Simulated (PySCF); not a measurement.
**C3H11NOSi2: a tour of settings**

Aim: see how C3H11NOSi2 (`CO[SiH2]/C=C\[SiH2]N`) answers to the choice of functional, basis, grid and SCF options.

The runs use PySCF 2.14.0, with density-fitted response routines of our own; the level of theory stands in each step. All values are computed, except where a source is named. Atoms are numbered from 0 throughout.

### 1 Starting geometry

18 atoms, charge 0, multiplicity 1; geometry from: GFN2-xTB.

Bonds of the start (Å): C0–O1 1.39, O1–Si2 1.63, Si2–C3 1.89, C3–C4 1.33, C4–Si5 1.88, Si5–N6 1.73, C0–H7 1.09, C0–H8 1.09, C0–H9 1.09, Si2–H10 1.47, Si2–H11 1.46, C3–H12 1.09, C4–H13 1.09, Si5–H14 1.46, Si5–H15 1.47, N6–H16 1.01, N6–H17 1.01.

### 2 Indirect couplings: PBE0/IGLO-II

The job: settings as JSON, then the geometry in Å.

```
{"job": {"kind": "j", "xc": "PBE0", "basis": "IGLO-II", "scf": {"aux": "def2-universal-jkfit"}}, "charge": 0, "multiplicity": 1}
C      2.401112     0.715720     0.519727
O      1.703125    -0.333308     1.115122
Si     1.145846    -1.696446     0.425503
C     -0.012721    -1.379188    -1.030362
C     -0.982593    -0.467293    -1.081972
Si    -1.478990     0.713993     0.297831
N     -2.833192     1.551034    -0.376956
H      1.851986     1.118454    -0.335078
H      2.530687     1.502579     1.264388
H      3.385102     0.382642     0.178501
H      2.256311    -2.506291    -0.102993
H      0.508892    -2.281945     1.596292
H      0.142551    -2.002729    -1.908285
H     -1.556620    -0.379524    -2.001617
H     -0.512004     1.785361     0.548048
H     -1.751405    -0.040392     1.532659
H     -3.572234     1.014260    -0.802064
H     -3.234613     2.309390     0.149601
```

Method: PBE0/IGLO-II indirect spin-spin coupling, non-relativistic, gas phase.

Launch:

```bash
$ OMP_NUM_THREADS=1 python probes_run.py task.json out
```

One launch serves the whole session: the jobs run in the order shown.

The log of the run:

```text
final grid: 138768 points
cycle   1  E = -829.3042242461  dE =  5.826e-01  |g| = 8.169e-01  |ddm| = 3.172e+00
cycle   2  E = -829.1406256788  dE =  1.636e-01  |g| = 1.232e+00  |ddm| = 1.454e+00
cycle   3  E = -829.4242079780  dE = -2.836e-01  |g| = 1.336e-01  |ddm| = 1.026e+00
cycle   4  E = -829.4268292431  dE = -2.621e-03  |g| = 6.191e-02  |ddm| = 1.236e-01
cycle   5  E = -829.4276476130  dE = -8.184e-04  |g| = 1.341e-02  |ddm| = 4.765e-02
cycle   6  E = -829.4276771814  dE = -2.957e-05  |g| = 6.374e-03  |ddm| = 1.177e-02
cycle   7  E = -829.4276876843  dE = -1.050e-05  |g| = 1.056e-03  |ddm| = 5.191e-03
cycle   8  E = -829.4276878893  dE = -2.050e-07  |g| = 5.029e-04  |ddm| = 1.038e-03
cycle   9  E = -829.4276879482  dE = -5.892e-08  |g| = 5.652e-05  |ddm| = 3.882e-04
cycle  10  E = -829.4276879490  dE = -7.842e-10  |g| = 1.396e-05  |ddm| = 6.892e-05
converged SCF energy = -829.4276879490

Indirect spin-spin couplings (Hz)
  i      j    bonds     total        FC       PSO       DSO        SD
  0 C    1 O    1     18.656    19.985    -1.198    -0.131         -
  0 C    2 Si   2      2.929     2.618     0.303     0.056    -0.048
  0 C    3 C    3      0.150     0.152    -0.002    -0.000         -
  0 C    5 Si   5     -0.618    -0.631     0.011    -0.014     0.016
  0 C    7 H    1    126.621   125.732    -0.002     0.891         -
  0 C    8 H    1    135.011   134.223    -0.026     0.815         -
  0 C    9 H    1    125.538   124.628     0.071     0.838         -
  0 C   10 H    3      0.266     0.290     0.119    -0.144         -
  0 C   11 H    3      6.298     6.419     0.399    -0.520         -
  0 C   14 H    6      0.794     0.730    -0.255     0.319         -
  1 O    2 Si   1    -28.655   -22.645    -6.295     0.062     0.224
  1 O    3 C    2     -0.490    -0.511     0.012     0.009         -
  1 O    4 C    3     -0.064    -0.119     0.058    -0.003         -
  1 O    5 Si   4      0.392     0.435    -0.048     0.023    -0.017
  1 O    7 H    2     -1.932    -1.155    -0.846     0.069         -
  1 O    8 H    2     -9.502    -8.803    -0.746     0.047         -
  1 O    9 H    2     -2.451    -1.707    -0.833     0.089         -
  1 O   10 H    2     -3.301    -3.423    -0.042     0.164         -
  1 O   11 H    2    -18.425   -18.456     0.033    -0.002         -
  1 O   12 H    3     -0.965    -1.059    -0.115     0.209         -
  1 O   13 H    4      0.260     0.224    -0.110     0.145         -
  1 O   14 H    5     -0.538    -0.472     0.111    -0.177         -
  1 O   15 H    5     -0.567    -0.586     0.129    -0.110         -
  2 Si   3 C    1    -64.682   -64.967     1.615    -0.120    -1.209
  2 Si   4 C    2     -1.864    -1.104    -0.530     0.000    -0.230
  2 Si   5 Si   3      9.061     9.072     0.020     0.014    -0.045
  2 Si   7 H    3     -1.951    -2.069     0.064     0.056    -0.002
  2 Si   8 H    3    -12.634   -12.503    -0.409     0.389    -0.112
  2 Si   9 H    3     -0.939    -1.026     0.000     0.106    -0.020
  2 Si  10 H    1   -184.798  -185.347     1.106    -0.359    -0.197
  2 Si  11 H    1   -212.700  -213.223     1.174    -0.378    -0.273
  2 Si  12 H    2    -11.196   -11.488     0.209     0.083     0.000
  2 Si  13 H    3    -19.541   -19.501    -0.286     0.246     0.001
  2 Si  14 H    4      0.941     0.914    -0.000     0.017     0.010
  2 Si  15 H    4      0.618     0.564     0.123    -0.115     0.046
  3 C    4 C    1     55.022    65.250   -10.425     0.198         -
  3 C    5 Si   2     -5.595    -5.265    -0.212     0.002    -0.120
  3 C    6 N    3     -2.503    -2.432    -0.072     0.025    -0.024
  3 C    7 H    4      0.527     0.429    -0.182     0.281         -
  3 C    9 H    4      0.331     0.329     0.093    -0.091         -
  3 C   10 H    2     12.627    12.799    -0.106    -0.065         -
  3 C   11 H    2      7.920     8.056     0.053    -0.190         -
  3 C   12 H    1    132.273   131.679    -0.298     0.892         -
  3 C   13 H    2     -7.801    -5.746    -1.712    -0.343         -
  3 C   14 H    3      1.267     1.371     0.005    -0.108         -
  3 C   15 H    3      0.472     0.583    -0.091    -0.019         -
  3 C   17 H    4      1.729     1.786     0.308    -0.365         -
  4 C    5 Si   1    -69.886   -70.115     1.643    -0.115    -1.299
  4 C    6 N    2     -5.145    -5.136     0.011    -0.006    -0.014
  4 C   10 H    3      5.481     5.551     0.275    -0.344         -
  4 C   11 H    3      0.955     1.050     0.016    -0.111         -
  4 C   12 H    2     -8.135    -6.051    -1.739    -0.345         -
  4 C   13 H    1    135.186   134.786    -0.523     0.923         -
  4 C   14 H    2      2.532     2.629     0.060    -0.158         -
  4 C   15 H    2     11.033    11.170    -0.025    -0.113         -
  4 C   16 H    3      0.620     0.648    -0.139     0.111         -
  4 C   17 H    3      7.740     7.832     0.379    -0.470         -
  5 Si   6 N    1     11.067    13.037    -2.334     0.032     0.332
  5 Si   7 H    6     -0.489    -0.523     0.178    -0.200     0.056
  5 Si  10 H    4     -0.195    -0.239    -0.175     0.215     0.004
  5 Si  11 H    4      0.956     0.941     0.041    -0.055     0.030
  5 Si  12 H    3    -20.845   -20.845    -0.242     0.255    -0.014
  5 Si  13 H    2     -5.906    -6.097     0.084     0.103     0.004
  5 Si  14 H    1   -195.416  -195.850     0.998    -0.358    -0.206
  5 Si  15 H    1   -186.275  -186.780     1.048    -0.336    -0.207
  5 Si  16 H    2      1.476     0.807     0.393     0.343    -0.067
  5 Si  17 H    2     -0.391    -1.034     0.408     0.345    -0.110
  6 N   12 H    4     -0.535    -0.536    -0.094     0.092     0.004
  6 N   13 H    3     -0.863    -0.829     0.020    -0.073     0.019
  6 N   14 H    2     -7.513    -7.601     0.016     0.063     0.009
  6 N   15 H    2     -0.889    -0.950    -0.091     0.155    -0.003
  6 N   16 H    1    -66.904   -63.247    -2.904    -0.315    -0.438
  6 N   17 H    1    -67.632   -64.005    -2.889    -0.305    -0.433
  7 H    8 H    2    -11.719   -11.647     2.195    -2.268         -
  7 H    9 H    2    -10.971   -10.923     2.135    -2.183         -
  7 H   11 H    4     -0.890    -0.542     1.378    -1.726         -
  7 H   14 H    7      0.266    -0.146    -1.954     2.366         -
  8 H    9 H    2    -11.798   -11.693     2.319    -2.424         -
  8 H   10 H    4     -0.378    -0.183     1.301    -1.496         -
  8 H   11 H    4     -0.290    -0.106     1.166    -1.351         -
  8 H   14 H    7      0.205    -0.030    -0.987     1.222         -
  9 H   10 H    4      0.459     0.403    -0.614     0.670         -
  9 H   11 H    4     -0.920    -0.595     1.374    -1.699         -
  9 H   15 H    7      0.185     0.302     0.844    -0.960         -
 10 H   11 H    2     10.237    10.871     1.515    -2.149         -
 10 H   12 H    3      0.389     0.311    -0.316     0.395         -
 10 H   13 H    4      1.418     1.608     0.991    -1.181         -
 10 H   14 H    5     -0.345    -0.112     0.788    -1.021         -
 10 H   15 H    5     -0.360    -0.093     0.826    -1.093         -
 10 H   16 H    6     -0.183    -0.009     0.655    -0.830         -
 10 H   17 H    6     -0.216    -0.024     0.806    -0.997         -
 11 H   12 H    3      2.442     2.743     1.255    -1.557         -
 11 H   13 H    4     -1.709    -1.511     1.022    -1.219         -
 11 H   14 H    5      0.682     0.803     0.283    -0.404         -
 11 H   17 H    6     -0.208    -0.076     0.561    -0.693         -
 12 H   13 H    3     17.672    18.148    -0.468    -0.008         -
 12 H   14 H    4     -1.934    -1.731     1.016    -1.218         -
 12 H   15 H    4     -1.589    -1.410     1.001    -1.180         -
 12 H   17 H    5      0.505     0.664     1.133    -1.292         -
 13 H   14 H    3      1.950     2.238     1.177    -1.465         -
 13 H   15 H    3      2.390     2.712     1.418    -1.740         -
 13 H   17 H    4     -0.227    -0.133     1.554    -1.648         -
 14 H   15 H    2     13.032    13.571     1.216    -1.755         -
 14 H   16 H    3      9.060     9.503     2.501    -2.945         -
 14 H   17 H    3      0.185     0.336     0.225    -0.375         -
 15 H   16 H    3     -1.553    -1.258     0.955    -1.250         -
 15 H   17 H    3     -1.441    -1.161     0.854    -1.134         -
 16 H   17 H    2    -10.218   -11.023     5.379    -4.573         -
```

Run time: 81 s. Hardware: 1 thread of Arm Neoverse V1, shared host; peak memory 0.98 GiB.

A choice of the couplings up to four bonds, sorted by the number of bonds, with means over like pairs; isotopes 13C, 1H, 15N, 17O, 29Si:

```csv
pair,bonds,J (Hz),Fermi contact (Hz),dihedral (°)
Si2–H10,1,-198.7,-199.3,–
Si5–H14,1,-190.8,-191.3,–
C4–H13,1,135.2,134.8,–
C3–H12,1,132.3,131.7,–
C0–H7,1,129.1,128.2,–
C4–Si5,1,-69.9,-70.1,–
N6–H16,1,-67.3,-63.6,–
Si2–C3,1,-64.7,-65.0,–
C3–C4,1,55.0,65.2,–
H14–H15,2,13.0,13.6,–
H7–H8,2,-11.5,-11.4,–
Si2–H12,2,-11.2,-11.5,–
O1–H10,2,-10.9,-10.9,–
C3–H10,2,10.3,10.4,–
H10–H11,2,10.2,10.9,–
H16–H17,2,-10.2,-11.0,–
C4–H12,2,-8.1,-6.1,–
C3–H13,2,-7.8,-5.7,–
Si5–H12,3,-20.8,-20.8,179
Si2–H13,3,-19.5,-19.5,178
H12–H13,3,17.7,18.1,-1
Si2–Si5,3,9.1,9.1,-2
Si2–H7,3,-5.2,-5.2,–
C4–H16,3,4.2,4.2,–
C0–H10,3,3.3,3.4,–
C4–H10,3,3.2,3.3,–
C3–N6,3,-2.5,-2.4,-177
H12–H14,4,-1.8,-1.6,–
```

The spin-dipole term was solved for some atoms only; pairs without it lack that part.

The response was solved for the nuclei of C, H, N, Si alone, so couplings that need other nuclei can be missing.

Quadrupole couplings from the field gradients of the same density:

```csv
atom,isotope,eQq/h (MHz),η
O1,17O,-10.1,0.31
N6,14N,-4.313,0.36
```

### 3 TDDFT and polarisability: PBE0/3-21G

Same as in step 2 but for these lines:

```diff
@@ -1,2 +1,2 @@
-{"job": {"kind": "j", "xc": "PBE0", "basis": "IGLO-II", "scf": {"aux": "def2-universal-jkfit"}}, "charge": 0, "multiplicity": 1}
+{"job": {"kind": "uv", "xc": "PBE0", "basis": "3-21G", "nstates": 1, "ntriplets": 5, "tda": false, "scf": {"conv": 0.01, "max_cycle": 89}}, "charge": 0, "multiplicity": 1}
 C      2.401112     0.715720     0.519727
```

With the program's defaults for keys left out, this is: TDDFT PBE0/3-21G, vertical, gas phase, core orbitals frozen in the response.

The log of the run:

```text
final grid: 138768 points
cycle   1  E = -824.8169503328  dE =  2.177e-01  |g| = 7.052e-01  |ddm| = 3.860e+00
cycle   2  E = -824.6970475938  dE =  1.199e-01  |g| = 1.057e+00  |ddm| = 1.908e+00
cycle   3  E = -824.9147999753  dE = -2.178e-01  |g| = 1.042e-01  |ddm| = 1.265e+00
cycle   4  E = -824.9168450579  dE = -2.045e-03  |g| = 4.300e-02  |ddm| = 1.548e-01
converged SCF energy = -824.9168450579

Static polarisability (au): isotropic 76.218, principal 59.794 72.461 96.399

Singlet excitations
state   eV       nm        f      main configurations
  1   5.0381    246.1   0.00755   H->L 0.97

Triplet excitations (Tamm-Dancoff, eV): 4.1520 4.7764 5.0969 5.6955 6.1672
```

Wall time 7.3 s (1 thread of Arm Neoverse V1, shared host); peak memory 0.58 GiB.

It converged, yet the result is unsound: the SCF threshold of 0.01 Eh is far too loose.

### 4 NMR shieldings: B97-2/ANO-RCC-VDZP

The job: settings as JSON, then the geometry in Å.

```
{"job": {"kind": "nmr", "xc": "B97-2", "basis": "ANO-RCC-VDZP", "pop": false, "scf": {"max_cycle": 50}}, "charge": 0, "multiplicity": 1}
C      1.920890     0.572576     0.415782
O      1.362500    -0.266646     0.892098
Si     0.916677    -1.357157     0.340402
C     -0.010177    -1.103350    -0.824290
C     -0.786074    -0.373834    -0.865578
Si    -1.183192     0.571194     0.238265
N     -2.266554     1.240827    -0.301565
H      1.481589     0.894763    -0.268062
H      2.024550     1.202063     1.011510
H      2.708082     0.306114     0.142801
H      1.805049    -2.005033    -0.082394
H      0.407114    -1.825556     1.277034
H      0.114041    -1.602183    -1.526628
H     -1.245296    -0.303619    -1.601294
H     -0.409603     1.428289     0.438438
H     -1.401124    -0.032314     1.226127
H     -2.857787     0.811408    -0.641651
H     -2.587690     1.847512     0.119681
```

Method: GIAO B97-2/ANO-RCC-VDZP NMR shielding, non-relativistic, gas phase.

The log of the run:

```text
final grid: 138768 points
cycle   1  E = -828.0124614895  dE =  6.014e+00  |g| = 1.261e+00  |ddm| = 6.645e+00
cycle   2  E = -827.8978187369  dE =  1.146e-01  |g| = 1.478e+00  |ddm| = 3.704e+00
cycle   3  E = -828.3367471256  dE = -4.389e-01  |g| = 1.387e-01  |ddm| = 2.562e+00
cycle   4  E = -828.3398255075  dE = -3.078e-03  |g| = 5.280e-02  |ddm| = 1.730e-01
cycle   5  E = -828.3403564261  dE = -5.309e-04  |g| = 9.662e-03  |ddm| = 6.392e-02
cycle   6  E = -828.3403767152  dE = -2.029e-05  |g| = 1.816e-03  |ddm| = 1.446e-02
cycle   7  E = -828.3403773958  dE = -6.807e-07  |g| = 5.701e-04  |ddm| = 2.234e-03
cycle   8  E = -828.3403774660  dE = -7.013e-08  |g| = 1.818e-04  |ddm| = 7.671e-04
cycle   9  E = -828.3403774733  dE = -7.364e-09  |g| = 3.231e-05  |ddm| = 2.177e-04
cycle  10  E = -828.3403774736  dE = -2.397e-10  |g| = 4.547e-06  |ddm| = 4.611e-05
converged SCF energy = -828.3403774736

GIAO shielding tensors (ppm)
atom      isotropic    diamagn.    paramagn.     s11        s22        s33       span
  0 C      195.395     231.681     -36.286    172.407    182.603    231.176     58.768
  1 O      383.528     360.016      23.512    305.155    387.364    458.065    152.910
  2 Si     445.101     908.723    -463.622    368.701    437.468    529.133    160.431
  3 C       71.970     210.840    -138.870    -32.281     20.850    227.341    259.621
  4 C       60.199     212.989    -152.790    -54.264     25.267    209.596    263.860
  5 Si     455.645     903.395    -447.750    402.897    423.632    540.407    137.510
  6 N      300.144     280.420      19.724    277.977    297.533    324.923     46.946
  7 H       35.924      32.003       3.921     29.939     35.131     42.702     12.764
  8 H       35.804      38.560      -2.756     29.523     32.985     44.903     15.380
  9 H       36.257      38.157      -1.901     30.477     33.187     45.106     14.629
 10 H       30.725      44.481     -13.756     25.213     28.570     38.393     13.180
 11 H       30.927      44.236     -13.309     27.128     28.023     37.630     10.502
 12 H       28.762      36.947      -8.185     24.666     29.674     31.947      7.280
 13 H       28.073      36.039      -7.965     21.480     30.540     32.199     10.719
 14 H       31.228      39.637      -8.409     25.663     30.364     37.657     11.994
 15 H       30.432      40.723     -10.291     24.347     30.386     36.563     12.215
 16 H       41.612      39.314       2.298     33.666     35.599     55.570     21.904
 17 H       41.375      40.659       0.716     32.071     35.479     56.575     24.503
```

Run time: 45 s. Hardware: 1 thread of Arm Neoverse V1, shared host; peak memory 0.83 GiB.

The run ended normally, but its values are not to be used for the molecule: all coordinates were scaled by 0.8.

(Part 1 of 2 ends here.)
